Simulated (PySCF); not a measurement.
# CH₇NO₂Si: core binding energies at several levels of theory, part 3 of 3

PySCF 2.14.0. Atoms count from 0.

## Step 10: X-ray photoelectron lines: SCAN, non-relativistic

The job: settings as JSON, then the geometry in Å.

```
{"job": {"kind": "xps", "x2c": false}, "charge": 0, "multiplicity": 1}
C      1.852161     0.043012    -0.294261
N      0.551012     0.559407     0.048606
Si    -0.934286    -0.287557    -0.012446
O     -1.959004     0.368071    -1.137168
O     -1.822946    -0.182204     1.393205
H      2.268843     0.496895    -1.211939
H      2.592111     0.187203     0.513872
H      1.786469    -1.040644    -0.477548
H      0.521905     1.565698     0.173275
H     -0.567293    -1.695920    -0.330132
H     -2.884477     0.382602    -0.875297
H     -1.365771    -0.423870     2.203032
```

Method: delta-SCF UKS SCAN, pcX-2 on the ionised atom, pcseg-1 elsewhere, non-relativistic.

Standard output:

```text
ground state, core basis on atom 0 (C), 140 functions
  cycle   1  E = -536.78676944  |g| = 9.83e-01
  cycle   2  E = -536.44143335  |g| = 1.64e+00
  cycle   3  E = -536.96938711  |g| = 1.14e-01
  cycle   4  E = -536.97131913  |g| = 6.87e-02
  cycle   5  E = -536.97236397  |g| = 1.39e-02
  cycle   6  E = -536.97240655  |g| = 4.73e-03
  cycle   7  E = -536.97241069  |g| = 1.27e-03
  cycle   8  E = -536.97241477  |g| = 4.54e-04
  E(ground) = -537.01792949 Eh
hole in C 1s of atom 0
  cycle   1  E = -525.70626454  |g| = 1.50e+00
  cycle   2  E = -524.79794183  |g| = 1.95e+00
  cycle   3  E = -526.18197594  |g| = 4.22e-01
  cycle   4  E = -526.21416669  |g| = 3.28e-01
  cycle   5  E = -526.25345106  |g| = 6.71e-02
  cycle   6  E = -526.25503730  |g| = 2.05e-02
  cycle   7  E = -526.25517286  |g| = 1.19e-02
  cycle   8  E = -526.25523283  |g| = 3.93e-03
  cycle   9  E = -526.25524470  |g| = 1.48e-03
  cycle  10  E = -526.25524635  |g| = 5.78e-04
  cycle  11  E = -526.25524680  |g| = 3.00e-04
  E(ion) = -526.29944564 Eh   <S^2> = 0.7704   hole on atom = 1.000   binding energy = 291.665 eV
ground state, core basis on atom 1 (N), 140 functions
  cycle   1  E = -536.98721211  |g| = 4.88e-02
  cycle   2  E = -536.98715281  |g| = 2.81e-02
  cycle   3  E = -536.98722440  |g| = 2.12e-02
  cycle   4  E = -536.98731292  |g| = 4.29e-03
  cycle   5  E = -536.98731550  |g| = 6.78e-04
  cycle   6  E = -536.98731685  |g| = 1.91e-04
  E(ground) = -537.03131455 Eh
hole in N 1s of atom 1
  cycle   1  E = -521.42723064  |g| = 1.86e+00
  cycle   2  E = -520.77714519  |g| = 2.08e+00
  cycle   3  E = -522.06982267  |g| = 4.15e-01
  cycle   4  E = -522.10354563  |g| = 2.59e-01
  cycle   5  E = -522.12763508  |g| = 5.82e-02
  cycle   6  E = -522.12882652  |g| = 1.64e-02
  cycle   7  E = -522.12891278  |g| = 7.93e-03
  cycle   8  E = -522.12893692  |g| = 1.80e-03
  cycle   9  E = -522.12893938  |g| = 8.75e-04
  cycle  10  E = -522.12893930  |g| = 2.35e-04
  E(ion) = -522.17177291 Eh   <S^2> = 0.7646   hole on atom = 1.000   binding energy = 404.349 eV
ground state, core basis on atom 2 (Si), 151 functions
  cycle   1  E = -537.02963527  |g| = 5.03e-02
  cycle   2  E = -537.02967714  |g| = 4.63e-02
  cycle   3  E = -537.03010036  |g| = 6.90e-03
  cycle   4  E = -537.03010648  |g| = 5.44e-03
  cycle   5  E = -537.03011037  |g| = 7.65e-04
  cycle   6  E = -537.03011166  |g| = 2.43e-04
  E(ground) = -537.03530855 Eh
hole in Si 1s of atom 2
  cycle   1  E = -468.24738005  |g| = 4.32e+00
  cycle   2  E = -468.27165867  |g| = 2.20e+00
  cycle   3  E = -468.82361609  |g| = 9.66e-01
  cycle   4  E = -469.23264601  |g| = 3.44e-01
  cycle   5  E = -469.27329198  |g| = 1.09e-01
  cycle   6  E = -469.27830328  |g| = 2.97e-02
  cycle   7  E = -469.27836728  |g| = 2.52e-02
  cycle   8  E = -469.27863818  |g| = 3.90e-03
  cycle   9  E = -469.27864336  |g| = 1.55e-03
  cycle  10  E = -469.27864430  |g| = 2.56e-04
  E(ion) = -469.29066874 Eh   <S^2> = 0.7520   hole on atom = 1.000   binding energy = 1843.426 eV
hole in Si 2p of atom 2
  cycle   1  E = -532.74440691  |g| = 1.24e+00
  cycle   2  E = -532.56581571  |g| = 1.19e+00
  cycle   3  E = -532.98154506  |g| = 3.99e-01
  cycle   4  E = -533.04862358  |g| = 1.16e-01
  cycle   5  E = -533.05327383  |g| = 3.81e-02
  cycle   6  E = -533.05389748  |g| = 1.23e-02
  cycle   7  E = -533.05393083  |g| = 8.52e-03
  cycle   8  E = -533.05395775  |g| = 1.74e-03
  cycle   9  E = -533.05395926  |g| = 3.63e-04
  E(ion) = -533.07000178 Eh   <S^2> = 0.7516   hole on atom = 1.003   binding energy = 107.901 eV
  2p3/2 = 107.679 eV   2p1/2 = 108.296 eV
ground state, core basis on atom 3 (O), 140 functions
  cycle   1  E = -537.00325027  |g| = 6.48e-02
  cycle   2  E = -537.00271709  |g| = 6.97e-02
  cycle   3  E = -537.00346325  |g| = 2.72e-02
  cycle   4  E = -537.00358733  |g| = 4.23e-03
  cycle   5  E = -537.00359101  |g| = 9.81e-04
  cycle   6  E = -537.00359047  |g| = 3.45e-04
  E(ground) = -537.04706114 Eh
hole in O 1s of atom 3
  cycle   1  E = -516.42709423  |g| = 2.21e+00
  cycle   2  E = -514.55896113  |g| = 2.51e+00
  cycle   3  E = -516.87280197  |g| = 8.82e-01
  cycle   4  E = -517.15045154  |g| = 4.30e-01
  cycle   5  E = -517.22311100  |g| = 1.48e-01
  cycle   6  E = -517.23089334  |g| = 6.66e-02
  cycle   7  E = -517.23253133  |g| = 1.44e-02
  cycle   8  E = -517.23260684  |g| = 4.82e-03
  cycle   9  E = -517.23261871  |g| = 1.32e-03
  cycle  10  E = -517.23261834  |g| = 5.29e-04
  cycle  11  E = -517.23261966  |g| = 1.29e-04
  E(ion) = -517.27689823 Eh   <S^2> = 0.7612   hole on atom = 1.000   binding energy = 537.974 eV
```

It took 25 s on 1 thread of Arm Neoverse V2, shared host; peak memory 0.55 GiB.

Binding energies by hole, beside the orbital energy of the ground state; the difference holds orbital relaxation and, for a density functional, its self-interaction error:

```csv
hole,stands for,environment,ΔSCF (eV; 2p as the shell's mean),−ε (eV),⟨S²⟩
C1s on C0,C0,methyl carbon bonded to N,291.66,274.2,0.770
N1s on N1,N1,"nitrogen bonded to C, Si, H",404.35,385.3,0.765
Si1s on Si2,Si2,"silicon bonded to N, 2 O, H",1843.43,1789.9,0.752
Si2p on Si2,Si2,"silicon bonded to N, 2 O, H",107.88,96.7,0.752
O1s on O3,"O3, O4","oxygen bonded to Si, H",537.97,516.0,0.761
```

Each hole run stands for the others of its class of like atoms.

With the spin-orbit splitting: Si2 2p3/2 107.68, 2p1/2 108.30 eV. The table gives each 2p level as the mean over the whole 2p shell (two parts 2p3/2, one part 2p1/2), which differs a little from the single hole in the log.

## Step 11: Results

What follows sums up all 3 parts.

| quantity | value |
| --- | --- |
| point group | C1 |
| rotational constants (main isotopes) | 6.74, 2.60, 2.09 GHz |
| C1s binding energies, SCAN/pcX-2 | C0 291.77 eV |
| N1s binding energies, SCAN/pcX-2 | N1 404.56 eV |
| Si1s binding energies, SCAN/pcX-2 | Si2 1847.78 eV |
| Si2p binding energies, SCAN/pcX-2 | Si2 107.84 eV |
| O1s binding energies, SCAN/pcX-2 | O3 538.35 eV |
| C1s binding energies, B3LYP/pcX-2 | C0 291.85 eV |
| N1s binding energies, B3LYP/pcX-2 | N1 404.49 eV |
| Si1s binding energies, B3LYP/pcX-2 | Si2 1846.51 eV |
| Si2p binding energies, B3LYP/pcX-2 | Si2 107.88 eV |
| O1s binding energies, B3LYP/pcX-2 | O3 538.18 eV |
| C1s binding energies, PBE0/pcX-2 | C0 291.27 eV |
| N1s binding energies, PBE0/pcX-2 | N1 404.06 eV |
| Si1s binding energies, PBE0/pcX-2 | Si2 1845.62 eV |
| Si2p binding energies, PBE0/pcX-2 | Si2 107.51 eV |
| O1s binding energies, PBE0/pcX-2 | O3 537.65 eV |
| C1s binding energies, PBE/pcX-2 | C0 290.85 eV |
| N1s binding energies, PBE/pcX-2 | N1 403.72 eV |
| Si1s binding energies, PBE/pcX-2 | Si2 1844.32 eV |
| Si2p binding energies, PBE/pcX-2 | Si2 107.05 eV |
| O1s binding energies, PBE/pcX-2 | O3 537.34 eV |
| C1s binding energies, HF/pcX-2 | C0 291.74 eV |
| N1s binding energies, HF/pcX-2 | N1 404.14 eV |
| Si1s binding energies, HF/pcX-2 | Si2 1849.04 eV |
| Si2p binding energies, HF/pcX-2 | Si2 107.60 eV |
| O1s binding energies, HF/pcX-2 | O3 537.80 eV |
| C1s binding energies, SCAN/pcX-1 | C0 291.78 eV |
| N1s binding energies, SCAN/pcX-1 | N1 404.58 eV |
| Si1s binding energies, SCAN/pcX-1 | Si2 1848.05 eV |
| Si2p binding energies, SCAN/pcX-1 | Si2 108.24 eV |
| O1s binding energies, SCAN/pcX-1 | O3 538.45 eV |
| C1s binding energies, SCAN/def2-TZVP | C0 292.15 eV |
| N1s binding energies, SCAN/def2-TZVP | N1 405.11 eV |
| Si1s binding energies, SCAN/def2-TZVP | Si2 1851.60 eV |
| Si2p binding energies, SCAN/def2-TZVP | Si2 108.07 eV |
| O1s binding energies, SCAN/def2-TZVP | O3 539.03 eV |
| C1s binding energies, SCAN/pcX-2, non-relativistic | C0 291.66 eV |
| N1s binding energies, SCAN/pcX-2, non-relativistic | N1 404.35 eV |
| Si1s binding energies, SCAN/pcX-2, non-relativistic | Si2 1843.43 eV |
| Si2p binding energies, SCAN/pcX-2, non-relativistic | Si2 107.88 eV |
| O1s binding energies, SCAN/pcX-2, non-relativistic | O3 537.97 eV |

**Reading.** The start of the PBE0/def2-SVP relaxation was shaken at random by about 0.01 Å, so part of the energy gained, and of the first lengths quoted, undoes that. Relaxing lowered the energy by 0.384 eV in 27 steps; the close pair that moved most is Si2–O3, from 1.589 to 1.657 Å.
